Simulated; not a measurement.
# W2Se4 sheet: levels of theory

The task, for W2Se4 sheet: compare levels of theory; the runs are relaxing the atoms and single point.

Program: an electronic-structure code. Level of theory: DFT PBE+D3(BJ), scalar-relativistic, plane waves, PAW, and further levels as typed in the inputs. These are calculated values, not measurements.

**1. The structure to begin with**

Symmetry: P-3m1, No. 164, trigonal system. Conventional cell: a = 3.282 Å, b = 3.282 Å, c = 27.830 Å, α = 90.00°, β = 90.00°, γ = 120.00°. Around Se (site symmetry 3m) lie 3 W at 2.53 Å. W (site symmetry 3m) is surrounded by 6 Se at 2.53 Å.

Structure file:

```cif
data_structure
_symmetry_space_group_name_H-M 'P-3m1'
_symmetry_Int_Tables_number 164
_cell_length_a 3.2820
_cell_length_b 3.2820
_cell_length_c 27.8300
_cell_angle_alpha 90.000
_cell_angle_beta 90.000
_cell_angle_gamma 120.000
_cell_volume 259.61
loop_
_atom_site_label
_atom_site_type_symbol
_atom_site_symmetry_multiplicity
_atom_site_Wyckoff_symbol
_atom_site_fract_x
_atom_site_fract_y
_atom_site_fract_z
_atom_site_occupancy
Se1 Se 2 d 0.66667 0.33333 0.32339 1
W1 W 2 d 0.33333 0.66667 0.38358 1
Se2 Se 2 d 0.66667 0.33333 0.44377 1
```

**2. Relaxing the atoms: W2Se4 sheet, no spin**

Contents of input.yaml:

```yaml
crystal:
  lattice:
    - [3.282, 0.0, 0.0]
    - [-1.641, 2.8422953752, 0.0]
    - [0.0, 0.0, 27.83]
  atoms:
    - { symbol: Se, position: [0.6666666667, 0.3333333333, 0.323392023] }
    - { symbol: W, position: [0.3333333333, 0.6666666667, 0.3835788717] }
    - { symbol: Se, position: [0.6666666667, 0.3333333333, 0.4437657204] }
    - { symbol: Se, position: [0.3333333333, 0.6666666667, 0.5562342796] }
    - { symbol: W, position: [0.6666666667, 0.3333333333, 0.6164211283] }
    - { symbol: Se, position: [0.3333333333, 0.6666666667, 0.676607977] }
  periodic: [true, true, false]
scf:
  occupations: { method: gaussian, width: 0.02 }
  n_extra_bands: 6
output:
  forces: true
  stress: false
  write_density: true
  write_potential: true
  elf: true
  volumetric_format: npy
kpoints:
  mp_grid: { grid: [12, 12, 1] }
hamiltonian:
  xc: pbe
  dispersion: d3bj
relax:
  f_tol: 0.005
  max_steps: 100
```

Command:

```sh
> dft run input.yaml --threads 8 --pin off --max-ram 32768MiB --backend cpu --events-out ev --progress --plain --runs-dir out
```

Output (excerpt; [...] marks lines left out):

```text
Warning: crystal.periodic: the lattice vector that does not repeat stood 0.000° off the slab's normal, 27.830 Å along it as the deck builds it. The run solves the slab on a vector along the normal, 43.460 Å long, with every atom where it was (on the deck's vector they left 18.00 Å outside [...]
Warning: RAYON_NUM_THREADS=8 ignored (pool sized by the plan → 8); use --threads N
[...]
scf.n_extra_bands = 6 over 46 filled bands (N_el = 92.0): the run solves 52 bands
[...]
Pseudopotentials: kind: paw
Pseudopotential: Se, paw, valence charge 16, recommended cutoff 420 eV (normal), Se.paw
Pseudopotential: W, paw, valence charge 14, recommended cutoff 420 eV (normal), W.paw
Functional definition: PBE
[...]
Crystal: 6 atoms, lattice volume = 405.413 Å³
Basis set: ecut = 420 eV, 8077 PW (Γ), exchange–correlation on 48×48×600 points (8 copies of the dense FFT grid, shifted against one another)
Bands: 52, of which v1, the nominal top of the filled ones, is band 46 counted from 1 (45 counted from 0)
Symmetry: 12 space group operations
Space group: P-3m1 (ITA 164), of the structure as read, at distance tolerance 7.4e-5 Å
k-points: 19 of 144
[...]
SCF iter   1: F=—  HF=-42651.637755 eV  |F-HF|=—  |Δ(HF+E_count)|=         —  Δρ=2.59e-3  dr2=5.55e-2  ethr=1.77e-3  ⟨swp⟩=12.0  Hψ=5197  notcnv=0
[...]
relax step   1: F+E_penalty+E_count = -42651.64598502 eV  Δ(F+E_penalty+E_count) = +0.000e0 eV  max|allowed force component| = 2.070e-1 eV/Å  Δτ_max = 0.0000 Å  (7 SCF iters, dr2 threshold 6.25e-7 eV, accepted)
[...]
relax step   3: F+E_penalty+E_count = -42651.65160356 eV  Δ(F+E_penalty+E_count) = -5.619e-3 eV  max|allowed force component| = 3.216e-2 eV/Å  Δτ_max = 0.0419 Å  (10 SCF iters, accepted)
[...]
relax step   4: F+E_penalty+E_count = -42651.65173789 eV  Δ(F+E_penalty+E_count) = -1.343e-4 eV  max|allowed force component| = 6.643e-4 eV/Å  Δτ_max = 0.0049 Å  (7 SCF iters, accepted)
NSCF: frozen V_eff on 19 k-points
[...]
WARN: The output density's exchange-correlation potential varies sharply where the density is thin. Do not read a vacuum level from v_tot or v_xc, or from such a field of the output density. On a cell that repeats whose density bears no net charge and no dipole along the vacuum's axis use [...]
SCF converged after 7 iterations
Free energy (F): -42651.651738 eV
[...]
E sigma→0 (E₀):  -42651.651738 eV
Fermi energy:    -4.281578 eV
[...]
--- Forces (eV/Å), atoms counted from 1 ---
  atom   1  Se     0.00000000    -0.00000000     0.00066435
  atom   2  W      0.00000000     0.00000000     0.00058942
  atom   3  Se    -0.00000000    -0.00000000    -0.00016357
  atom   4  Se     0.00000000     0.00000000     0.00016357
  atom   5  W      0.00000000    -0.00000000    -0.00058942
  atom   6  Se     0.00000000     0.00000000    -0.00066435
[...]
--- Band table (eV; the first three rows and the last of 19) ---
[...]
--- Relaxed structure (4 steps of the walk, 3 accepted, 0 SCFs on fresh bases) ---
  F+E_penalty+E_count = -42651.65173789 eV   max|allowed force component| = 6.643e-4 eV/Å
  cell:  # Å, volume = 405.4128 Å³
    - [3.2819999999881486, 0.0, 0.0]
    - [-1.6409999999940743, 2.8422953752102638, 0.0]
    - [0.0, 0.0, 43.459999999640004]
  atoms:
    - { symbol: Se, position: [0.6666666666666667, 0.3333333333333335, 0.20771065755946508] }
    - { symbol: W, position: [0.3333333333333334, 0.666666666666667, 0.24648589344838268] }
    - { symbol: Se, position: [0.6666666666666667, 0.3333333333333335, 0.2852461751887788] }
    - { symbol: Se, position: [0.3333333333333334, 0.666666666666667, 0.3551127755758445] }
    - { symbol: W, position: [0.6666666666666667, 0.3333333333333335, 0.3938730573162406] }
    - { symbol: Se, position: [0.3333333333333334, 0.666666666666667, 0.43264829320515813] }
```

Wall time 7.2 s (8 threads of AMD EPYC 9R45 (Zen 5), shared host); peak memory 1.4 GiB.

Relaxation path:

| step | energy from step 1 (eV/cell) | largest force component (eV/Å) |
| --- | --- | --- |
| 1 | 0.0000 | 0.2070 |
| 2 | 0.0344 | 0.4695 |
| 3 | -0.0056 | 0.0322 |
| 4 | -0.0058 | 0.0007 |

Step 1 is the start. Step 2 was tried and not accepted.

Density in a lattice plane of the grid's cell (edges 3.28 and 43.46 Å, at 0.333 of the third edge), which holds Se and W.

Ten even steps from ' ' (0.00 e/Å³) to '@' (15.93 e/Å³):
```
            
            
            
            
            
            
            
            
            
            
            
      ::--::
            
        ..  
            
      ..@@..
            
            
            
            
```
Columns run along the first of these edges and rows up along the second, over one cell in 6 and 20 even steps from the bottom left corner. Atoms in the plane (fractional): Se at (0.67, 0.21), Se at (0.67, 0.29), W at (0.67, 0.39).

ELF in the same plane.

Ten even steps from ' ' (0.00) to '@' (0.85):
```
            
            
            
            
            
            
            
            
            
            
##%%**..  ..
::==::##==%%
##%%##--..--
##  **@@@@@@
::==::::::::
##..##%%++%%
      ..::..
            
            
            
```
Columns run along the first of these edges and rows up along the second, over one cell in 6 and 20 even steps from the bottom left corner. Atoms in the plane (fractional): Se at (0.67, 0.21), Se at (0.67, 0.29), W at (0.67, 0.39).

Both are smooth fields of the valence electrons: close to the nuclei they are not physical.

Maxima of ELF outside the ion cores: 0.90 beside Se, off the lines to its neighbours, 0.9 Å from Se; 0.80 on the Se–W line, 0.9 Å from Se; 0.51 between the atoms, 1.9 Å from W.

**3. Single point: HSE06, mesh 6×6×1**

It takes the final geometry of step 2.

Contents of input.yaml:

```yaml
crystal:
  lattice:
    - [3.282, 0.0, 0.0]
    - [-1.641, 2.8422953752, 0.0]
    - [0.0, 0.0, 43.4599999996]
  atoms:
    - { symbol: Se, position: [0.6666666667, 0.3333333333, 0.2077106576] }
    - { symbol: W, position: [0.3333333333, 0.6666666667, 0.2464858934] }
    - { symbol: Se, position: [0.6666666667, 0.3333333333, 0.2852461752] }
    - { symbol: Se, position: [0.3333333333, 0.6666666667, 0.3551127756] }
    - { symbol: W, position: [0.6666666667, 0.3333333333, 0.3938730573] }
    - { symbol: Se, position: [0.3333333333, 0.6666666667, 0.4326482932] }
  periodic: [true, true, false]
scf:
  occupations: { method: gaussian, width: 0.01 }
  n_extra_bands: 8
output:
  eigenvalues: true
  eigenstates:
    kpoints:
      - [0.0, 0.0, 0.0]
      - [0.016667, 0.016667, 0.0]
      - [0.033333, 0.033333, 0.0]
      - [0.05, 0.05, 0.0]
      - [0.066667, 0.066667, 0.0]
      - [0.1, 0.1, 0.0]
      - [0.133333, 0.133333, 0.0]
      - [0.166667, 0.166667, 0.0]
      - [0.2, 0.2, 0.0]
      - [0.233333, 0.233333, 0.0]
      - [0.25, 0.25, 0.0]
      - [0.266667, 0.266667, 0.0]
      - [0.283333, 0.283333, 0.0]
      - [0.3, 0.3, 0.0]
      - [0.316667, 0.316667, 0.0]
      - [0.333333, 0.333333, 0.0]
      - [0.35, 0.35, 0.0]
      - [0.366667, 0.366667, 0.0]
      - [0.383333, 0.383333, 0.0]
      - [0.4, 0.4, 0.0]
      - [0.025, 0.0, 0.0]
      - [0.05, 0.0, 0.0]
      - [0.075, 0.0, 0.0]
      - [0.1, 0.0, 0.0]
      - [0.5, 0.0, 0.0]
    top_band: c8
    e_range: [-2.5, 2.5]
kpoints:
  mp_grid: { grid: [6, 6, 1] }
hamiltonian:
  xc: hse06
```

Command:

```sh
> dft run input.yaml --threads 8 --pin off --max-ram 32768MiB --backend cpu --events-out ev --progress --plain --runs-dir out
```

Output (excerpt; [...] marks lines left out):

```text
Warning: RAYON_NUM_THREADS=8 ignored (pool sized by the plan → 8); use --threads N
scf.n_extra_bands = 8 over 46 filled bands (N_el = 92.0): the run solves 54 bands
[...]
[... 3 set-up lines as earlier in the session ...]
Functional definition: HSE06
[...]
Crystal: 6 atoms, lattice volume = 405.413 Å³
Basis set: ecut = 420 eV, 8077 PW (Γ)
Bands: 54, of which v1, the nominal top of the filled ones, is band 46 counted from 1 (45 counted from 0)
[... 2 set-up lines as earlier in the session ...]
k-points: 7 of 36
[...]
SCF iter   1: F=—  HF=-42649.227311 eV  |F-HF|=—  |Δ(HF+E_count)|=         —  Δρ=3.61e-3  dr2=1.07e-1  ethr=1.77e-3  ⟨swp⟩=6.7  Hψ=1572  notcnv=0
[...]
SCF 2 stopped early in 8 iterations: F = -42657.170788 eV  dr2 = 1.86e-6
hybrid outer 1: dexx = +2.057e-2 eV, tail = 1.91e-4 eV
[...]
Frozen-core exchange: fock
[...]
SCF iter   5: F=-42657.171342 eV  HF=-42657.171342 eV  |F-HF|=1.18e-8  |Δ(HF+E_count)|=   4.13e-8  Δρ=1.26e-6  dr2=1.16e-8  ethr=4.64e-11  ⟨swp⟩=4.4  Hψ=919  notcnv=0
[...]
hybrid outer 2: dexx = +1.445e-6 eV, tail = 1.01e-7 eV, Δε = 2.59e-3 eV (about 1.21e-4 eV left of the loop's levels)
NSCF: frozen V_eff on 25 k-points
hybrid SCF converged: 2 outer / 13 inner (+6 warm-up), last move |dexx| = 1.44e-6 eV, tail = 1.01e-7 eV
Stability not checked: this state was not tested for a lower state beside it, because the functional holds exact exchange (a hybrid, or Hartree-Fock), whose exchange loop this test does not read (fock_operator; see scf.lower_state_search)
Free energy (F): -42657.171343 eV
Frozen-core exchange: fock
[...]
E sigma→0 (E₀):  -42657.171343 eV
Fermi energy:    -4.416011 eV
[...]
--- Band table (eV; the first three rows and the last of 7) ---
[...]
  the weakly bound empty levels are not read free of the cell's end (exact_exchange)
```

It took 3.9 min on 8 threads of AMD EPYC 9R45 (Zen 5), shared host; peak memory 7.1 GiB.

**4. Single point: HSE06 with spin-orbit coupling**

It takes the final geometry of step 2.

input.yaml, as its differences from that of step 3:

```diff
@@ -51 +51,5 @@
   xc: hse06
+  pseudopotentials: { kind: paw_fr }
+magnetization:
+  noncollinear: true
+  spin_orbit: true
```

Command:

```sh
> dft run input.yaml --threads 8 --pin off --max-ram 32768MiB --backend cpu --events-out ev --progress --plain --runs-dir out
```

Output (excerpt; [...] marks lines left out):

```text
Warning: RAYON_NUM_THREADS=8 ignored (pool sized by the plan → 8); use --threads N
scf.n_extra_bands = 8 over 92 filled bands (N_el = 92.0): the run solves 100 bands
[...]
Pseudopotentials: kind: paw_fr
Pseudopotential: Se, paw_fr, valence charge 16, recommended cutoff 420 eV (normal), Se.paw#standard-fr
Pseudopotential: W, paw_fr, valence charge 14, recommended cutoff 420 eV (normal), W.paw#standard-fr
[... 1 set-up line as earlier in the session ...]
[...]
non-collinear run that drives no moment, with spin-orbit: no starting moment large enough to seed its density (crystal.atoms[].spin), no starting occupations that ask for one, no magnetisation constraint and no magnetic field, so the semilocal B_xc is pinned to zero
Crystal: 6 atoms, lattice volume = 405.413 Å³
Basis set: ecut = 420 eV, 8077 PW (Γ)
Bands: 100, of which v1, the nominal top of the filled ones, is band 92 counted from 1 (91 counted from 0)
[...]
hybrid outer 2: dexx = +1.034e-5 eV, tail = 2.38e-7 eV, Δε = 5.15e-3 eV (about 2.86e-4 eV left of the loop's levels)
NSCF: frozen V_eff on 25 k-points
hybrid SCF converged: 2 outer / 11 inner (+8 warm-up), last move |dexx| = 1.03e-5 eV, tail = 2.38e-7 eV
Magnetization: |M| = 0.0000 μB,  M = (+0.0000, +0.0000, +0.0000) μB
Absolute magnetization: 0.0000 μB (∫|m|)
  site 0: m = (+0.0000, +0.0000, +0.0000) μB, |m| = 0.0000 μB  (R = 1.05 Å)
  site 1: m = (+0.0000, +0.0000, +0.0000) μB, |m| = 0.0000 μB  (R = 1.05 Å)
  site 2: m = (+0.0000, +0.0000, +0.0000) μB, |m| = 0.0000 μB  (R = 1.05 Å)
  site 3: m = (+0.0000, +0.0000, +0.0000) μB, |m| = 0.0000 μB  (R = 1.05 Å)
  site 4: m = (+0.0000, +0.0000, +0.0000) μB, |m| = 0.0000 μB  (R = 1.05 Å)
  site 5: m = (+0.0000, +0.0000, +0.0000) μB, |m| = 0.0000 μB  (R = 1.05 Å)
Free energy (F): -42666.096160 eV
Frozen-core exchange: fock
[...]
E sigma→0 (E₀):  -42666.096160 eV
Fermi energy:    -4.341472 eV
[...]
--- Band table (eV; the first three rows and the last of 7) ---
[...]
  the weakly bound empty levels are not read free of the cell's end (exact_exchange)
```

Wall time 21 min (8 threads of AMD EPYC 9R45 (Zen 5), shared host); peak memory 20 GiB.

**5. Results**

```
step                           level   k mesh  energy (eV)  gap on the mesh (eV)     time
   2                      PBE+D3(BJ)  12×12×1   -42651.652                  1.29    7.2 s
   3                           HSE06    6×6×1   -42657.171                  1.80  3.9 min
   4  HSE06 with spin-orbit coupling    6×6×1   -42666.096                  1.61   21 min
```

Totals of different systems or levels have different zeros; only balanced differences at one level mean anything.

What this shows: The rows set the runs side by side; convergence of the settings was not tested in this session.
